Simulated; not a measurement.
# TlGa3: a trial structure relaxed

Aim: relax TlGa3 from this start, TiAl3 (D0_22) type (I4/mmm, No. 139), and see where it ends.

Computed with an electronic-structure code (DFT PBE, scalar-relativistic, plane waves, PAW, unless a step's input says otherwise).

## 1. Starting point

It takes space group I4/mmm (No. 139, tetragonal). The conventional cell has a = 4.190 Å, b = 4.190 Å, c = 9.360 Å, α = 90.00°, β = 90.00°, γ = 90.00°. Around Tl (site symmetry 4/mmm) lie 12 Ga at 2.96 to 3.14 Å. Ga (site symmetry 4/mmm) is surrounded by 4 Tl at 2.96 Å and 8 Ga at 3.14 Å. Ga (site symmetry -4m2) has 8 Ga at 2.96 to 3.14 Å and 4 Tl at 3.14 Å as nearest neighbours.

Structure file:

```
CELL_PARAMETERS angstrom
-2.09502 2.09502 4.67978
2.09502 -2.09502 4.67978
2.09502 2.09502 -4.67978
ATOMIC_POSITIONS crystal
Tl 0.00000 0.00000 0.00000
Ga 0.50000 0.50000 0.00000
Ga 0.25000 0.75000 0.50000
Ga 0.75000 0.25000 0.50000
```

## 2. Probe: one point at the start

The input, input.yaml:

```yaml
crystal:
  lattice:
    - [-2.0950163597, 2.0950163597, 4.6797768034]
    - [2.0950163597, -2.0950163597, 4.6797768034]
    - [2.0950163597, 2.0950163597, -4.6797768034]
  atoms:
    - { symbol: Tl, position: [0.0, 0.0, 0.0] }
    - { symbol: Ga, position: [0.5, 0.5, 0.0] }
    - { symbol: Ga, position: [0.25, 0.75, 0.5] }
    - { symbol: Ga, position: [0.75, 0.25, 0.5] }
basis:
  ecutwfc: 420
kpoints:
  mp_grid: { grid: [6, 6, 6] }
hamiltonian:
  xc: pbe
scf:
  occupations: { method: gaussian, width: 0.1 }
  lower_state_search: "off"
output:
  forces: true
  stress: true
  eigenvalues: true
```

The run is started by

```bash
$ dft run input.yaml --threads 1 --pin off --max-ram 2560MiB --backend cpu --events-out ev --progress --plain --runs-dir out
```

The program printed, shortened:

```text
[...]
SCF converged after 7 iterations
Free energy (F): -22792.696041 eV
[...]
E sigma→0 (E₀):  -22792.691586 eV
Entropy (-TS):   -0.008911 eV (-2.228 meV/atom)
Fermi energy:    10.397473 eV
[...]
--- Forces (eV/Å), atoms counted from 1 ---
  atom   1  Tl     0.00000000     0.00000000     0.00000000
  atom   2  Ga     0.00000000     0.00000000     0.00000000
  atom   3  Ga     0.00000000     0.00000000     0.00000000
  atom   4  Ga     0.00000000    -0.00000000     0.00000000
[...]
--- Stress (GPa, compression-positive) ---
        2.976467       0.000000       0.000000
        0.000000       2.976467       0.000000
        0.000000       0.000000       6.405727
  P = ⅓ Tr σ = 4.1196 GPa (41.196 kbar)
--- Band table (eV; the first three rows and the last of 30) ---
[...]
```

It took 2.2 s on 1 thread of Intel Xeon 6975P-C (Granite Rapids), shared host; peak memory 0.43 GiB.

From the probe: pressure 4.1 GPa, largest force 0.00 eV/Å, gap on this mesh none (metal). Stress or forces are large, so a loose relaxation on a coarse mesh comes first.

## 3. Coarse relaxation

input.yaml: that of step 2 with these lines changed.

```diff
@@ -23 +23,6 @@
   eigenvalues: true
+relax:
+  adjacent_minimum: "off"
+  f_tol: 0.04
+  max_steps: 70
+  cell: { stress_tol: 0.4 }
```

The run is started by

```bash
$ dft run input.yaml --threads 1 --pin off --max-ram 2560MiB --backend cpu --events-out ev --progress --plain --runs-dir out
```

The program printed:

```text
Warning: RAYON_NUM_THREADS=1 ignored (pool sized by the plan → 1); use --threads N
Engine: dft, x86_64-unknown-linux-gnu
Pseudopotentials: kind: paw
Pseudopotential: Tl, paw, valence charge 13, recommended cutoff 420 eV (normal), Tl.paw
Pseudopotential: Ga, paw, valence charge 13, recommended cutoff 420 eV (normal), Ga.paw
Functional definition: PBE
  parameter kappa = 0.804
  parameter beta = 0.06672455060314922
  exchange = pbe_x(kappa = kappa, mu = beta*pi^2/3)
  correlation = pbe_c(beta = beta)
Crystal: 4 atoms, lattice volume = 82.160 Å³
Basis set: ecut = 420 eV, 1579 PW (Γ), exchange–correlation on 80×80×80 points (8 copies of the dense FFT grid, shifted against one another)
Bands: 32, of which v1, the nominal top of the filled ones, is band 26 counted from 1 (25 counted from 0)
Symmetry: 16 space group operations
Space group: I4/mmm (ITA 139), of the structure as read, at distance tolerance 4.3e-5 Å
k-points: 30 of 216
Non-local potential: Tl, projectors of the file, l = 0: 2, l = 1: 2, l = 2: 2, l = 3: 1
Non-local potential: Ga, projectors of the file, l = 0: 2, l = 1: 2, l = 2: 3, l = 3: 1
PAW form: soft (Blöchl's): semilocal exchange-correlation on the pseudo side does not see the compensation charge
PAW one-centre angular grid: Tl, 590 points (default); XC on 64 Gauss nodes
PAW one-centre angular grid: Ga, 590 points (default); XC on 64 Gauss nodes
Initial density: superposition of atomic densities (neutral atoms: chi_scale 0, normalization atom), corrected by the library's trained network
Initial wavefunctions: pseudopotential atomic-orbital guess
Functional: x = pbe(κ = 0.804, μ = 0.2195149727645171), c = pbe(β = 0.06672455060314922)
SCF iter   1: F=—  HF=-22792.697818 eV  |F-HF|=—  |Δ(HF+E_count)|=         —  Δρ=1.82e-3  dr2=1.68e-3  ethr=1.77e-3  ⟨swp⟩=6.1  Hψ=3952  notcnv=0  defer=2
preconditioner: auto → Kerker (q_TF=auto, 2.528 Å⁻¹)  [metal: Δε(μ)=0.055 eV  Ē_g=15.128 eV  σ=0.100 eV  W_gap=0.29  n_scr=30 (ndim 8)  ℏωp=29.5 eV  f_vac=0.000  D(μ)=1.77/eV (n_scr^D=10)]
SCF iter   2: F=—  HF=-22792.696147 eV  |F-HF|=—  |Δ(HF+E_count)|=   1.67e-3  Δρ=1.04e-3  dr2=6.87e-4  ethr=3.22e-6  ⟨swp⟩=2.2  Hψ=1597  notcnv=0  defer=2
SCF iter   3: F=—  HF=-22792.696084 eV  |F-HF|=—  |Δ(HF+E_count)|=   6.24e-5  Δρ=3.05e-4  dr2=5.88e-5  ethr=1.32e-6  ⟨swp⟩=2.1  Hψ=1691  notcnv=0  defer=2
SCF iter   4: F=—  HF=-22792.696043 eV  |F-HF|=—  |Δ(HF+E_count)|=   4.11e-5  Δρ=9.83e-5  dr2=1.00e-5  ethr=1.13e-7  ⟨swp⟩=2.0  Hψ=1701  notcnv=0  defer=2
SCF iter   5: F=—  HF=-22792.696041 eV  |F-HF|=—  |Δ(HF+E_count)|=   1.88e-6  Δρ=3.55e-5  dr2=8.55e-7  ethr=1.93e-8  ⟨swp⟩=2.0  Hψ=1679  notcnv=0  defer=2
SCF iter   6: F=—  HF=-22792.696041 eV  |F-HF|=—  |Δ(HF+E_count)|=   2.48e-7  Δρ=1.80e-5  dr2=1.59e-7  ethr=1.65e-9  ⟨swp⟩=2.0  Hψ=1704  notcnv=0  defer=2
SCF iter   7: F=-22792.696041 eV  HF=-22792.696041 eV  |F-HF|=8.13e-9  |Δ(HF+E_count)|=   1.40e-7  Δρ=6.12e-6  dr2=2.78e-8  ethr=1.92e-10  ⟨swp⟩=6.7  Hψ=3864  notcnv=0
SCF 1 converged in 7 iterations: F = -22792.696041 eV  dr2 = 2.78e-8
relax step   1: F+E_penalty+E_count = -22792.69604134 eV  Δ(F+E_penalty+E_count) = +0.000e0 eV  max|allowed force component| = 2.168e-19 eV/Å  Δτ_max = 0.0000 Å  P = +4.120 GPa  Ω = 82.160 Å³  (7 SCF iters, dr2 threshold 1.00e-7 eV, accepted)
Crystal: 4 atoms, lattice volume = 88.687 Å³
Basis set: ecut = 420 eV, 1713 PW (Γ), exchange–correlation on 80×80×80 points (8 copies of the dense FFT grid, shifted against one another)
Initial density: handed on by an earlier stage of this run
Initial wavefunctions: those handed on with the density
iter 1 solved again at ethr=8.89e-6 eV; its pass at ethr=3.10e-3 eV (dr2=4.62e-3 eV) is discarded
SCF iter   1: F=—  HF=-22792.797591 eV  |F-HF|=—  |Δ(HF+E_count)|=         —  Δρ=1.95e-3  dr2=4.73e-3  ethr=8.89e-6  ⟨swp⟩=2.0  Hψ=5835  notcnv=0
preconditioner: auto → Kerker (q_TF=auto, 2.496 Å⁻¹)  [metal: Δε(μ)=0.137 eV  Ē_g=14.921 eV  σ=0.100 eV  W_gap=0.48  n_scr=30 (ndim 8)  ℏωp=28.4 eV  f_vac=0.000  D(μ)=1.65/eV (n_scr^D=10)]
SCF iter   2: F=—  HF=-22792.796491 eV  |F-HF|=—  |Δ(HF+E_count)|=   1.10e-3  Δρ=1.21e-3  dr2=1.74e-3  ethr=8.89e-6  ⟨swp⟩=2.0  Hψ=1712  notcnv=0
SCF iter   3: F=—  HF=-22792.796145 eV  |F-HF|=—  |Δ(HF+E_count)|=   3.46e-4  Δρ=5.10e-4  dr2=2.54e-4  ethr=3.34e-6  ⟨swp⟩=2.0  Hψ=1704  notcnv=0
SCF iter   4: F=—  HF=-22792.795981 eV  |F-HF|=—  |Δ(HF+E_count)|=   1.64e-4  Δρ=1.75e-4  dr2=1.92e-5  ethr=4.89e-7  ⟨swp⟩=2.0  Hψ=1724  notcnv=0
SCF iter   5: F=—  HF=-22792.795985 eV  |F-HF|=—  |Δ(HF+E_count)|=   4.06e-6  Δρ=4.26e-5  dr2=1.31e-6  ethr=3.70e-8  ⟨swp⟩=2.6  Hψ=1771  notcnv=0
SCF iter   6: F=-22792.795985 eV  HF=-22792.795985 eV  |F-HF|=1.81e-8  |Δ(HF+E_count)|=   8.55e-8  Δρ=7.83e-6  dr2=7.09e-8  ethr=7.69e-10  ⟨swp⟩=6.1  Hψ=4230  notcnv=0
SCF 2 converged in 6 iterations: F = -22792.795985 eV  dr2 = 7.09e-8
relax step   2: F+E_penalty+E_count = -22792.79598535 eV  Δ(F+E_penalty+E_count) = -9.994e-2 eV  max|allowed force component| = 4.337e-19 eV/Å  Δτ_max = 0.0000 Å  P = +0.135 GPa  Ω = 88.687 Å³  energy of the carried Pulay correction = -1.862e-3 eV  (6 SCF iters, dr2 threshold 4.00e-7 eV, accepted)
Initial wavefunctions: pseudopotential atomic-orbital guess (no wavefunctions were taken with the density)
iter 1 solved again at ethr=8.47e-8 eV; its pass at ethr=3.10e-3 eV (dr2=4.40e-5 eV) is discarded
SCF iter   1: F=—  HF=-22792.793692 eV  |F-HF|=—  |Δ(HF+E_count)|=         —  Δρ=8.54e-4  dr2=1.55e-5  ethr=8.47e-8  ⟨swp⟩=2.5  Hψ=5976  notcnv=0
preconditioner: auto → Kerker (q_TF=auto, 2.496 Å⁻¹)  [metal: Δε(μ)=0.144 eV  Ē_g=14.876 eV  σ=0.100 eV  W_gap=0.49  n_scr=30 (ndim 8)  ℏωp=28.4 eV  f_vac=0.000  D(μ)=1.65/eV (n_scr^D=10)]
SCF iter   2: F=—  HF=-22792.796619 eV  |F-HF|=—  |Δ(HF+E_count)|=   2.93e-3  Δρ=4.37e-4  dr2=5.23e-6  ethr=2.97e-8  ⟨swp⟩=2.0  Hψ=1724  notcnv=0
SCF iter   3: F=—  HF=-22792.797600 eV  |F-HF|=—  |Δ(HF+E_count)|=   9.80e-4  Δρ=6.79e-5  dr2=1.32e-7  ethr=1.01e-8  ⟨swp⟩=2.0  Hψ=1736  notcnv=0
SCF iter   4: F=—  HF=-22792.797618 eV  |F-HF|=—  |Δ(HF+E_count)|=   1.85e-5  Δρ=1.02e-5  dr2=2.29e-8  ethr=2.54e-10  ⟨swp⟩=2.0  Hψ=1740  notcnv=0
SCF iter   5: F=-22792.797618 eV  HF=-22792.797618 eV  |F-HF|=1.12e-9  |Δ(HF+E_count)|=   3.69e-7  Δρ=1.40e-6  dr2=1.38e-9  ethr=4.92e-12  ⟨swp⟩=2.9  Hψ=3834  notcnv=0
SCF 3 converged in 5 iterations: F = -22792.797618 eV  dr2 = 1.38e-9
relax step   3: F+E_penalty+E_count = -22792.79761839 eV  Δ(F+E_penalty+E_count) = -1.633e-3 eV  max|allowed force component| = 4.337e-19 eV/Å  Δτ_max = 0.0000 Å  P = +0.124 GPa  Ω = 88.687 Å³  stress off target by 2.41e-1 GPa  SCF on the basis re-selected at this cell (its energy is not comparable with the rows above)  (5 SCF iters)
basis re-selected at this cell: Δ(F+E_penalty+E_count) = -1.633e-3 eV, ΔP = -0.011 GPa vs the last step (what re-selecting the basis moved, of the pressure what is left beyond the Pulay correction that the steps carried, after the strain that the cell walked since its last selection, with what the two solves' SCF thresholds leave and, on support functions, any second-order correction that the steps lacked; it is no measure of the basis error at this ecutwfc). This SCF's stress stands 2.41e-1 GPa from its target on what of the cell is left free (relax.cell.stress_tol is 4.00e-1 GPa) and its largest allowed force component is 4.34e-19 eV/Å (relax.f_tol is 4.00e-2 eV/Å): within both
SCF converged after 5 iterations
Free energy (F): -22792.797618 eV
Harris-Foulkes:  -22792.797618 eV  (|F-HF|=1.12e-9)
Internal energy: -22792.789376 eV  (E = F + TS)
E sigma→0 (E₀):  -22792.793497 eV
Entropy (-TS):   -0.008242 eV (-2.061 meV/atom)
Fermi energy:    9.398893 eV
--- Per-component energies (eV) ---
  E_band       = -120.416596
  E_kinetic    = 676.504295
  E_local      = -6410.166884  (includes V_loc(G=0)·N_el)
  E_nonlocal   = 1582.134819
  E_hartree    = 2917.189127
  E_xc         = -438.020284
  E_vxc        = -315.307543  (∫ρ·V_xc dr)
  E_paw        = -16119.777461  (= ΣΔE_a)
  E_vpaw       = -1487.958260  (= ΣTr[D̂ρ^β])
  E_aug_tail   = -0.000305  (compensation charges beyond the density's cutoff)
  E_ewald      = -5000.652682
  E_smearing   = -0.008242  (= −TS)
  E_closure    = -0.000000  (closes the sum)
  Σ components = -22792.797618   (vs F -22792.797618, Δ=0.00e0)
--- Forces (eV/Å), atoms counted from 1 ---
  atom   1  Tl     0.00000000     0.00000000     0.00000000
  atom   2  Ga     0.00000000     0.00000000     0.00000000
  atom   3  Ga    -0.00000000     0.00000000     0.00000000
  atom   4  Ga     0.00000000    -0.00000000    -0.00000000
  max |Σ_I F_I| component: 4.74e-20 eV/Å
--- Stress (GPa, compression-positive) ---
        0.065212       0.000000       0.000000
        0.000000       0.065212      -0.000000
        0.000000      -0.000000       0.241431
  P = ⅓ Tr σ = 0.1240 GPa (1.240 kbar)
--- Band table (eV; the first three rows and the last of 30) ---
  k-point 0: bands = ["-5.5310", "-5.4824", "-5.4619", "-5.4536", "-5.4493", "-5.4399", "-5.4399", "-5.4112", "-5.4112", "-5.4070", "-5.3225", "-5.3183", "-5.3183", "-5.2753", "-5.2016", "-2.1022", "-2.0941", "-2.0102", "-2.0102", "-1.9867", "-1.0197", "5.0933", "6.3580", "7.7874", "7.9651", "9.5403", "9.5403", "9.6222", "9.6222", "11.7032", "11.9640", "15.4068"]
  k-point 1: bands = ["-5.5072", "-5.4611", "-5.4558", "-5.4475", "-5.4462", "-5.4429", "-5.4166", "-5.4152", "-5.3920", "-5.3859", "-5.3419", "-5.3388", "-5.3184", "-5.2920", "-5.2387", "-2.0708", "-2.0622", "-2.0506", "-2.0285", "-2.0284", "-0.5344", "5.4065", "6.1521", "6.3203", "6.9333", "8.0504", "8.0514", "11.7967", "12.0540", "12.5336", "13.8901", "13.9397"]
  k-point 2: bands = ["-5.4954", "-5.4607", "-5.4511", "-5.4448", "-5.4443", "-5.4349", "-5.4069", "-5.3965", "-5.3956", "-5.3599", "-5.3403", "-5.3385", "-5.3253", "-5.3240", "-5.2705", "-2.1802", "-2.0656", "-2.0463", "-2.0108", "-1.9815", "0.9584", "4.7696", "5.1109", "5.9037", "6.5238", "6.5742", "8.3936", "8.5725", "12.9263", "14.2911", "15.8624", "15.9883"]
  k-point 29: bands = ["-5.5138", "-5.5012", "-5.5012", "-5.4962", "-5.4793", "-5.4783", "-5.4424", "-5.3970", "-5.3372", "-5.3372", "-5.3319", "-5.3319", "-5.3038", "-5.2757", "-5.2016", "-2.1041", "-2.0931", "-1.9875", "-1.9858", "-1.9858", "0.4406", "0.8978", "7.5879", "7.6413", "7.7876", "7.7876", "12.7792", "12.7792", "13.3668", "13.4528", "13.5638", "14.7430"]
--- Relaxed structure (2 steps of the walk, 2 accepted, 1 SCFs on fresh bases) ---
  F+E_penalty+E_count = -22792.79761839 eV   max|allowed force component| = 4.337e-19 eV/Å   (the final SCF, on the basis selected at the relaxed cell)
  cell:  # Å, volume = 88.6870 Å³
    - [-2.125346697749828, 2.125346697749828, 4.9084061604005]
    - [2.125346697749828, -2.125346697749828, 4.9084061604005]
    - [2.125346697749828, 2.125346697749828, -4.9084061604005]
  atoms:
    - { symbol: Tl, position: [8.037951553369845e-38, -1.9957816150726783e-34, -1.9965854102280153e-34] }
    - { symbol: Ga, position: [0.5, 0.5, -1.8680384610294964e-34] }
    - { symbol: Ga, position: [0.25000000000000006, 0.7499999999999998, 0.4999999999999999] }
    - { symbol: Ga, position: [0.7499999999999998, 0.25000000000000006, 0.4999999999999999] }
```

Run time: 7.5 s. Hardware: 1 thread of Intel Xeon 6975P-C (Granite Rapids), shared host; peak memory 0.45 GiB.

The steps of the relaxation:

| step | E - E(step 1) (eV/cell) | largest force component (eV/Å) | pressure (GPa) | volume (Å³) |
| --- | --- | --- | --- | --- |
| 1 | 0.0000 | 0.0000 | 4.12 | 82.16 |
| 2 | -0.0999 | 0.0000 | 0.13 | 88.69 |
| 3 | -0.1016 | 0.0000 | 0.12 | 88.69 |

Step 1 is the start. Step 3 repeats the geometry before it on a plane-wave basis chosen anew for that cell, so its energy need not be comparable with the rows above.

Lengths and angles in the start's conventional setting:

|  | before | after | change |
| --- | --- | --- | --- |
| a (Å) | 4.190 | 4.251 | +1.4 % |
| b (Å) | 4.190 | 4.251 | +1.4 % |
| c (Å) | 9.360 | 9.817 | +4.9 % |
| volume (Å³/atom) | 20.54 | 22.17 | +7.9 % |
| shortest distance (Å) | 2.963 | 3.006 | +1.4 % |
| space group (0.01 Å) | I4/mmm | I4/mmm | same |

The run keeps the 16 symmetry operations of the start, so it could not have lowered the symmetry.

[end of part 1 of 2]
